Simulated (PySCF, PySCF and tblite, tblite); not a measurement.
**C7H12O: a path driven as ring inversion, and NMR exchange**

How fast is ring inversion in C7H12O (`C1=C\CCOCCC/1`), and when do the exchanging lines merge?

Computed with tblite 0.8.0 (tight binding) and PySCF 2.14.0 (DFT, with response routines of our own); each step states its level. Atoms count from 0 throughout.

## Step 1: The molecule as given

20 atoms, charge 0, multiplicity 1; geometry from: force field or distance geometry start.

Bonds of the start (Å): C0–C1 1.33, C0–C7 1.50, C0–H8 1.09, C1–C2 1.53, C1–H9 1.08, C2–C3 1.52, C2–H10 1.10, C2–H11 1.09, C3–H12 1.08, C3–H13 1.11, C3–O4 1.44, C5–C6 1.53, C5–H14 1.09, C5–H15 1.09, C6–C7 1.53, C6–H16 1.10, C6–H17 1.10, C7–H18 1.10, C7–H19 1.10, O4–C5 1.44.

## Step 2: GFN2-xTB relaxation, start minimum

What the job is given:

```
{"job": {"xc": "GFN2-xTB", "basis": "xTB", "kind": "relax"}, "charge": 0, "multiplicity": 1}
C     -0.423600     1.445000    -0.705000
C      0.897700     1.358600    -0.597200
C      1.633500     0.651500     0.539400
C      1.615300    -0.867500     0.432900
O      0.353100    -1.450900     0.806200
C     -0.578000    -1.522400    -0.285500
C     -1.769600    -0.594800    -0.062300
C     -1.402500     0.855700     0.273100
H     -0.847700     1.963500    -1.561900
H      1.522200     1.805500    -1.351300
H      1.208700     0.973100     1.498100
H      2.662000     0.996800     0.522000
H      1.945800    -1.231800    -0.529600
H      2.339200    -1.258600     1.172000
H     -0.101800    -1.316900    -1.249600
H     -0.938800    -2.553700    -0.311000
H     -2.364200    -0.983700     0.780500
H     -2.415000    -0.636600    -0.946200
H     -1.025500     0.916200     1.299500
H     -2.315900     1.461700     0.273000
```

Command:

```sh
> OMP_NUM_THREADS=1 python ens_run.py task.json out
```

This one command runs the whole study; its stages follow in the order run.

Standard output:

```text
step      E/eV     max force
  0    -684.13348    1.562
  1    -684.20374    0.490
  2    -684.21581    0.270
  3    -684.22558    0.276
  4    -684.23136    0.239
  5    -684.23490    0.166
  6    -684.23711    0.133
  7    -684.23849    0.085
  8    -684.23940    0.082
  9    -684.24034    0.086
 10    -684.24139    0.129
 11    -684.24239    0.105
 12    -684.24319    0.064
 13    -684.24398    0.065
 14    -684.24499    0.122
 15    -684.24615    0.143
 16    -684.24715    0.094
 17    -684.24786    0.049
 18    -684.24837    0.053
 19    -684.24882    0.076
 20    -684.24922    0.058
 21    -684.24955    0.039
 22    -684.24987    0.035
 23    -684.25013    0.054
 24    -684.25028    0.038
 25    -684.25034    0.016
 26    -684.25037    0.014
 27    -684.25040    0.018
 28    -684.25043    0.020
 29    -684.25046    0.013
 30    -684.25050    0.015
 31    -684.25055    0.021
 32    -684.25062    0.033
 33    -684.25070    0.033
 34    -684.25077    0.023
 35    -684.25084    0.024
 36    -684.25092    0.024
 37    -684.25099    0.025
 38    -684.25104    0.016
 39    -684.25108    0.014
 40    -684.25111    0.016
 41    -684.25113    0.014
 42    -684.25115    0.009
 43    -684.25116    0.006
 44    -684.25116    0.006
 45    -684.25117    0.006
 46    -684.25118    0.006
 47    -684.25118    0.005
 48    -684.25119    0.005
 49    -684.25119    0.005
 50    -684.25119    0.003
```

It took 0.55 s on 1 thread of AMD EPYC 7R43, shared host.

Relaxing gained 0.118 eV and moved the atoms by 0.06 Å on average (rms).

## Step 3: Relaxed scan, ring torsion 2 driven

What the job is given:

```
{"job": {"xc": "GFN2-xTB", "basis": "xTB", "coordinate": [["t", [1, 2, 3, 4], 1.0]], "kind": "drive"}, "charge": 0, "multiplicity": 1}
C     -0.431814     1.417711    -0.706143
C      0.886619     1.320756    -0.609409
C      1.614186     0.681181     0.535085
C      1.607474    -0.859871     0.470752
O      0.371179    -1.465048     0.753147
C     -0.576407    -1.491409    -0.295741
C     -1.785716    -0.582375    -0.047326
C     -1.387518     0.859448     0.299057
H     -0.873514     1.878265    -1.579915
H      1.509296     1.707235    -1.405466
H      1.167769     0.977711     1.486203
H      2.656500     1.003786     0.532686
H      1.977031    -1.183887    -0.513559
H      2.285345    -1.244338     1.239375
H     -0.097234    -1.221563    -1.243888
H     -0.932841    -2.527126    -0.375757
H     -2.373363    -0.987787     0.777515
H     -2.402215    -0.597620    -0.948785
H     -0.929431     0.853628     1.288832
H     -2.290494     1.471982     0.340301
```

Standard output:

```text
point  coordinate     E/eV
  0    -59.600     -684.21637
  1    -46.900     -684.13037
  2    -33.800     -684.02264
  3    -20.600     -683.91748
  4     -7.000     -683.85385
  5      6.400     -683.82956
  6     19.900     -683.84591
  7     33.100     -683.87863
  8     46.300     -683.92149
  9     59.400     -684.04786
 10     72.000     -684.07035
```

Wall time 4.8 s (1 thread of AMD EPYC 7R43, shared host).

The highest point is number 5, 8.9 kcal/mol above the first.

## Step 4: Relaxed scan, ring torsion 4 driven

What the job is given:

```
{"job": {"xc": "GFN2-xTB", "basis": "xTB", "coordinate": [["t", [3, 4, 5, 6], 1.0]], "kind": "drive"}, "charge": 0, "multiplicity": 1}
C     -0.479619     1.542503    -0.401825
C      0.823059     1.377314    -0.584241
C      1.793950     0.392556     0.005040
C      1.271658    -0.718869     0.919033
O      0.576334    -1.766073     0.275582
C     -0.430597    -1.405091    -0.641823
C     -1.652271    -0.687940    -0.059803
C     -1.399556     0.737150     0.468416
H     -0.960609     2.336431    -0.959011
H      1.318652     2.059977    -1.266985
H      2.527569     0.965153     0.582965
H      2.342762    -0.073768    -0.820886
H      2.133012    -1.223310     1.370741
H      0.676178    -0.294711     1.735353
H     -0.011078    -0.806494    -1.460983
H     -0.758403    -2.363423    -1.056155
H     -2.069684    -1.294285     0.745913
H     -2.391930    -0.638890    -0.862365
H     -1.004934     0.690040     1.483781
H     -2.363855     1.246782     0.529730
```

Standard output:

```text
point  coordinate     E/eV
  0    -52.200     -684.05768
  1    -38.800     -684.01830
  2    -25.200     -683.97285
  3    -11.600     -683.93196
  4      2.100     -683.89944
  5     15.800     -683.87652
  6     29.400     -683.86052
  7     43.000     -683.84986
  8     57.300     -683.88617
  9     70.800     -684.00200
 10     83.900     -684.05123
 11     96.700     -684.02215
 12    111.000     -684.23694
```

Run time: 7 s. Hardware: 1 thread of AMD EPYC 7R43, shared host.

The highest point is number 7, 4.8 kcal/mol above the first.

## Step 5: Relaxed scan, ring torsion 7 driven

What the job is given:

```
{"job": {"xc": "GFN2-xTB", "basis": "xTB", "coordinate": [["t", [6, 7, 0, 1], 1.0]], "kind": "drive"}, "charge": 0, "multiplicity": 1}
C     -0.354090     1.623456    -0.499539
C      0.951316     1.440335    -0.370717
C      1.567130     0.450835     0.565295
C      1.657831    -0.929311    -0.117436
O      0.490010    -1.333805    -0.783331
C     -0.663274    -1.519893     0.013273
C     -1.745486    -0.463917    -0.237029
C     -1.412189     0.932295     0.308146
H     -0.718011     2.311216    -1.250869
H      1.635283     1.969706    -1.019212
H      0.969591     0.364942     1.474570
H      2.576231     0.754673     0.847178
H      2.416658    -0.900229    -0.903825
H      1.955262    -1.681676     0.631151
H     -1.074686    -2.499872    -0.263978
H     -0.400927    -1.553030     1.077201
H     -2.666295    -0.818197     0.232803
H     -1.913306    -0.398658    -1.313074
H     -1.101163     0.840452     1.352015
H     -2.323441     1.533750     0.286217
```

Standard output:

```text
point  coordinate     E/eV
  0    -69.900     -684.21110
  1    -57.200     -684.11913
  2    -44.200     -683.98450
  3    -30.800     -683.83479
  4    -17.200     -683.70575
  5     -2.700     -683.65182
  6     10.400     -684.10484
  7     23.500     -684.11601
  8     36.400     -684.07707
  9     49.500     -684.01170
 10     62.500     -683.92035
 11     76.500     -684.03750
 12     89.000     -683.99173
```

Run time: 6.8 s. Hardware: 1 thread of AMD EPYC 7R43, shared host.

The highest point is number 5, 12.9 kcal/mol above the first.

## Step 6: Relaxed scan, ring torsion 2 driven

What the job is given:

```
{"job": {"xc": "GFN2-xTB", "basis": "xTB", "coordinate": [["t", [1, 2, 3, 4], 1.0]], "kind": "drive"}, "charge": 0, "multiplicity": 1}
C     -0.347248     1.622619     0.200706
C      0.879187     1.330759     0.610760
C      1.798867     0.192301     0.267980
C      1.287747    -0.942491    -0.623548
O      0.375313    -1.834409    -0.018973
C     -0.714762    -1.271428     0.674320
C     -1.722395    -0.485896    -0.170206
C     -1.210983     0.847028    -0.750423
H     -0.806785     2.513758     0.609192
H      1.342802     2.015060     1.313971
H      2.155026    -0.245319     1.207266
H      2.676091     0.620567    -0.229238
H      0.883211    -0.541705    -1.559714
H      2.138124    -1.583077    -0.882150
H     -1.225421    -2.140116     1.101010
H     -0.363068    -0.642664     1.502845
H     -2.575823    -0.280981     0.480436
H     -2.068237    -1.118481    -0.989666
H     -2.081260     1.453480    -1.011475
H     -0.668136     0.662087    -1.677892
```

Standard output:

```text
point  coordinate     E/eV
  0    -60.500     -684.04748
  1    -47.300     -684.00102
  2    -34.200     -683.94545
  3    -21.000     -683.88526
  4     -6.500     -683.87438
  5      6.700     -684.03678
  6     19.600     -684.10097
  7     32.600     -684.13422
  8     45.600     -684.14079
  9     58.400     -684.11636
 10     71.100     -684.04907
```

Wall time 7.6 s (1 thread of AMD EPYC 7R43, shared host).

The highest point is number 4, 4.0 kcal/mol above the first.

## Step 7: Nudged elastic band, leg 1

What the job is given:

```
{"job": {"xc": "GFN2-xTB", "basis": "xTB", "kind": "neb"}, "charge": 0, "multiplicity": 1}
C     -0.431814     1.417711    -0.706143
C      0.886619     1.320756    -0.609409
C      1.614186     0.681181     0.535085
C      1.607474    -0.859871     0.470752
O      0.371179    -1.465048     0.753147
C     -0.576407    -1.491409    -0.295741
C     -1.785716    -0.582375    -0.047326
C     -1.387518     0.859448     0.299057
H     -0.873514     1.878265    -1.579915
H      1.509296     1.707235    -1.405466
H      1.167769     0.977711     1.486203
H      2.656500     1.003786     0.532686
H      1.977031    -1.183887    -0.513559
H      2.285345    -1.244338     1.239375
H     -0.097234    -1.221563    -1.243888
H     -0.932841    -2.527126    -0.375757
H     -2.373363    -0.987787     0.777515
H     -2.402215    -0.597620    -0.948785
H     -0.929431     0.853628     1.288832
H     -2.290494     1.471982     0.340301
```

Standard output:

```text
image   E - E0 / eV
  0       0.0000
  1       0.1212
  2       0.3477
  3       0.4180
  4       0.2922
  5       0.1938
  6       0.1760
```

Wall time 5.2 s (1 thread of AMD EPYC 7R43, shared host); peak memory 0.2 GiB.

The highest point is number 3, 9.6 kcal/mol above the first.

## Step 8: Saddle search, leg 1

What the job is given:

```
{"job": {"xc": "GFN2-xTB", "basis": "xTB", "kind": "saddle"}, "charge": 0, "multiplicity": 1}
C     -0.556469     1.527207    -0.424929
C      0.754751     1.392964    -0.554311
C      1.782804     0.495212     0.083580
C      1.465168    -0.800115     0.878776
O      0.192447    -1.392145     0.829821
C     -0.485938    -1.431443    -0.409432
C     -1.785979    -0.631734    -0.271549
C     -1.485676     0.708801     0.412205
H     -1.036549     2.281098    -1.036549
H      1.245701     2.075555    -1.241696
H      2.365477     1.133094     0.757651
H      2.466200     0.220921    -0.726833
H      2.216666    -1.547052     0.570115
H      1.610183    -0.614068     1.947696
H      0.131846    -1.019535    -1.211480
H     -0.708419    -2.479194    -0.649541
H     -2.487291    -1.193154     0.346756
H     -2.230998    -0.475836    -1.255403
H     -1.036926     0.495840     1.383162
H     -2.416998     1.253585     0.571960
```

Standard output:

```text
step      E/eV     max force
  0    -683.83323   0.0216
  1    -683.83345   0.1115
  2    -683.83303   0.0284
  3    -683.83335   0.0269
  4    -683.83378   0.0437
  5    -683.83389   0.0093
  6    -683.83389   0.0000
lowest wavenumbers (cm-1): -171.7 117.9 205.4 233.9 275.7 359.4
```

It took 4.8 s on 1 thread of AMD EPYC 7R43, shared host; peak memory 0.2 GiB.

Point group C1; 1 imaginary mode, 172i cm⁻¹, carried by C2, H11, H10, C3. Steps downhill from it reached both ends.

## Step 9: Nudged elastic band, leg 2

What the job is given:

```
{"job": {"xc": "GFN2-xTB", "basis": "xTB", "kind": "neb"}, "charge": 0, "multiplicity": 1}
C     -0.479619     1.542503    -0.401825
C      0.823059     1.377314    -0.584241
C      1.793950     0.392556     0.005040
C      1.271658    -0.718869     0.919033
O      0.576334    -1.766073     0.275582
C     -0.430597    -1.405091    -0.641823
C     -1.652271    -0.687940    -0.059803
C     -1.399556     0.737150     0.468416
H     -0.960609     2.336431    -0.959011
H      1.318652     2.059977    -1.266985
H      2.527569     0.965153     0.582965
H      2.342762    -0.073768    -0.820886
H      2.133012    -1.223310     1.370741
H      0.676178    -0.294711     1.735353
H     -0.011078    -0.806494    -1.460983
H     -0.758403    -2.363423    -1.056155
H     -2.069684    -1.294285     0.745913
H     -2.391930    -0.638890    -0.862365
H     -1.004934     0.690040     1.483781
H     -2.363855     1.246782     0.529730
```

Standard output:

```text
image   E - E0 / eV
  0       0.0000
  1       0.0566
  2       0.1702
  3       0.2264
  4       0.1298
  5       0.0375
  6       0.0099
```

Wall time 2.3 s (1 thread of AMD EPYC 7R43, shared host); peak memory 0.2 GiB.

The highest point is number 3, 5.2 kcal/mol above the first.

## Step 10: Saddle search, leg 2

What the job is given:

```
{"job": {"xc": "GFN2-xTB", "basis": "xTB", "kind": "saddle"}, "charge": 0, "multiplicity": 1}
C     -0.322460     1.472183    -0.624835
C      0.999521     1.440748    -0.562370
C      1.772805     0.657964     0.459846
C      1.325289    -0.829437     0.477551
O      0.691341    -1.179508    -0.733799
C     -0.669285    -1.526719    -0.683343
C     -1.658938    -0.610197     0.079048
C     -1.215060     0.833896     0.394296
H     -0.812279     1.998922    -1.432064
H      1.585462     1.940312    -1.319940
H      1.635469     1.082192     1.458205
H      2.834263     0.711822     0.219578
H      2.209136    -1.471524     0.582384
H      0.664843    -1.029689     1.324764
H     -0.952265    -1.568902    -1.738902
H     -0.771428    -2.544051    -0.268524
H     -1.920028    -1.083081     1.029010
H     -2.570895    -0.578146    -0.519260
H     -0.704917     0.846290     1.359406
H     -2.120574     1.436927     0.498948
```

Standard output:

```text
step      E/eV     max force
  0    -683.84879   0.0339
  1    -683.85177   0.0960
  2    -683.85087   0.0216
  3    -683.85215   0.0433
  4    -683.85228   0.0054
  5    -683.85227   0.0033
lowest wavenumbers (cm-1): -124.4 126.4 194.7 240.2 292.7 316.7
```

It took 4.4 s on 1 thread of AMD EPYC 7R43, shared host; peak memory 0.2 GiB.

Point group C1; 1 imaginary mode, 124i cm⁻¹, carried by C5, C6, H14, H15. It was not shown to link both ends.

## Step 11: Saddle search, leg 2

What the job is given:

```
{"job": {"xc": "GFN2-xTB", "basis": "xTB", "kind": "saddle"}, "charge": 0, "multiplicity": 1}
C     -0.323825     1.468371    -0.637681
C      0.998382     1.424834    -0.577846
C      1.770535     0.643905     0.447251
C      1.313949    -0.839493     0.499384
O      0.699572    -1.212496    -0.713892
C     -0.674029    -1.512985    -0.696916
C     -1.642042    -0.613510     0.106515
C     -1.213452     0.841973     0.391037
H     -0.811689     2.005738    -1.438882
H      1.585420     1.923489    -1.335122
H      1.649450     1.090465     1.437664
H      2.828622     0.680983     0.191956
H      2.193054    -1.482960     0.631204
H      0.641537    -1.014186     1.342569
H     -0.945238    -1.480262    -1.756143
H     -0.817403    -2.549101    -0.345419
H     -1.855091    -1.086942     1.068433
H     -2.577364    -0.605333    -0.455147
H     -0.696963     0.878051     1.352186
H     -2.123424     1.439459     0.488848
```

Standard output:

```text
step      E/eV     max force
  0    -683.84986   0.0506
  1    -683.85198   0.0678
  2    -683.85229   0.0108
  3    -683.85227   0.0041
lowest wavenumbers (cm-1): -125.6 126.1 194.4 240.2 292.5 316.9
```

Wall time 5.5 s (1 thread of AMD EPYC 7R43, shared host); peak memory 0.2 GiB.

Point group C1; 1 imaginary mode, 126i cm⁻¹, carried by C5, C6, H14, H15. It was not shown to link both ends.

## Step 12: Nudged elastic band, leg 4

What the job is given:

```
{"job": {"xc": "GFN2-xTB", "basis": "xTB", "kind": "neb"}, "charge": 0, "multiplicity": 1}
C     -0.354090     1.623456    -0.499539
C      0.951316     1.440335    -0.370717
C      1.567130     0.450835     0.565295
C      1.657831    -0.929311    -0.117436
O      0.490010    -1.333805    -0.783331
C     -0.663274    -1.519893     0.013273
C     -1.745486    -0.463917    -0.237029
C     -1.412189     0.932295     0.308146
H     -0.718011     2.311216    -1.250869
H      1.635283     1.969706    -1.019212
H      0.969591     0.364942     1.474570
H      2.576231     0.754673     0.847178
H      2.416658    -0.900229    -0.903825
H      1.955262    -1.681676     0.631151
H     -1.074686    -2.499872    -0.263978
H     -0.400927    -1.553030     1.077201
H     -2.666295    -0.818197     0.232803
H     -1.913306    -0.398658    -1.313074
H     -1.101163     0.840452     1.352015
H     -2.323441     1.533750     0.286217
```

Standard output:

```text
image   E - E0 / eV
  0       0.0000
  1       0.1549
  2       0.4421
  3       0.5795
  4       0.3552
  5       0.1333
  6       0.1014
```

Run time: 4.8 s. Hardware: 1 thread of AMD EPYC 7R43, shared host; peak memory 0.2 GiB.

The highest point is number 3, 13.4 kcal/mol above the first.

## Step 13: Saddle search, leg 4

What the job is given:

```
{"job": {"xc": "GFN2-xTB", "basis": "xTB", "kind": "saddle"}, "charge": 0, "multiplicity": 1}
C     -0.272226     1.673792    -0.231788
C      1.003407     1.456490     0.058855
C      1.715982     0.235072     0.555657
C      1.643423    -0.943244    -0.427916
O      0.345936    -1.262421    -0.852579
C     -0.584431    -1.483836     0.185677
C     -1.802276    -0.571647     0.047840
C     -1.579613     0.927578    -0.252913
H     -0.479008     2.688125    -0.567230
H      1.663258     2.303522    -0.086263
H      1.313954    -0.062487     1.527659
H      2.771393     0.468260     0.704588
H      2.179046    -0.691915    -1.346944
H      2.127928    -1.821518     0.032285
H     -0.926327    -2.528176     0.130442
H     -0.123784    -1.346026     1.166548
H     -2.381510    -0.675619     0.967859
H     -2.413373    -0.968661    -0.764605
H     -2.239758     1.492740     0.415539
H     -1.962021     1.109970    -1.262712
```

Standard output:

```text
step      E/eV     max force
  0    -683.66429   0.0232
  1    -683.66926   0.0934
  2    -683.66516   0.0174
  3    -683.66868   0.0434
  4    -683.66596   0.0152
  5    -683.66812   0.0153
  6    -683.67125   0.0171
  7    -683.67430   0.0228
  8    -683.67733   0.0220
  9    -683.68146   0.0300
 10    -683.68553   0.0333
 11    -683.68961   0.0203
 12    -683.69494   0.0514
 13    -683.69185   0.0135
 14    -683.69491   0.0210
 15    -683.69795   0.0226
 16    -683.70096   0.0150
 17    -683.70500   0.0331
 18    -683.70899   0.0365
 19    -683.71290   0.0365
 20    -683.71673   0.0364
 21    -683.72061   0.0241
 22    -683.72555   0.0632
 23    -683.72274   0.0132
 24    -683.72565   0.0239
 25    -683.72861   0.0274
 26    -683.73166   0.0179
 27    -683.73590   0.0437
 28    -683.73339   0.0128
 29    -683.73584   0.0188
 30    -683.73837   0.0208
 31    -683.74100   0.0164
 32    -683.74477   0.0314
 33    -683.74875   0.0337
 34    -683.75291   0.0333
 35    -683.75885   0.0503
 36    -683.76518   0.0331
 37    -683.77227   0.0741
 38    -683.76827   0.0164
 39    -683.77241   0.0278
 40    -683.77640   0.0280
 41    -683.78018   0.0180
 42    -683.78472   0.0399
 43    -683.78215   0.0116
 44    -683.78469   0.0169
 45    -683.78698   0.0170
 46    -683.78902   0.0115
 47    -683.79134   0.0249
 48    -683.79315   0.0298
 49    -683.79445   0.0313
 50    -683.79529   0.0328
 51    -683.79581   0.0172
 52    -683.79593   0.0135
 53    -683.79598   0.0058
 54    -683.79600   0.0028
lowest wavenumbers (cm-1): -205.6 41.7 201.2 268.3 307.8 355.6
```

Run time: 22 s. Hardware: 1 thread of AMD EPYC 7R43, shared host; peak memory 0.2 GiB.

Point group C1; 1 imaginary mode, 206i cm⁻¹, carried by C6, H16, H17, C5. Steps downhill from it reached both ends.

The saddle lies 3.0 kcal/mol below the top of the band, so the search moved to another arrangement of the atoms than the band's.

[end of part 1 of 3]
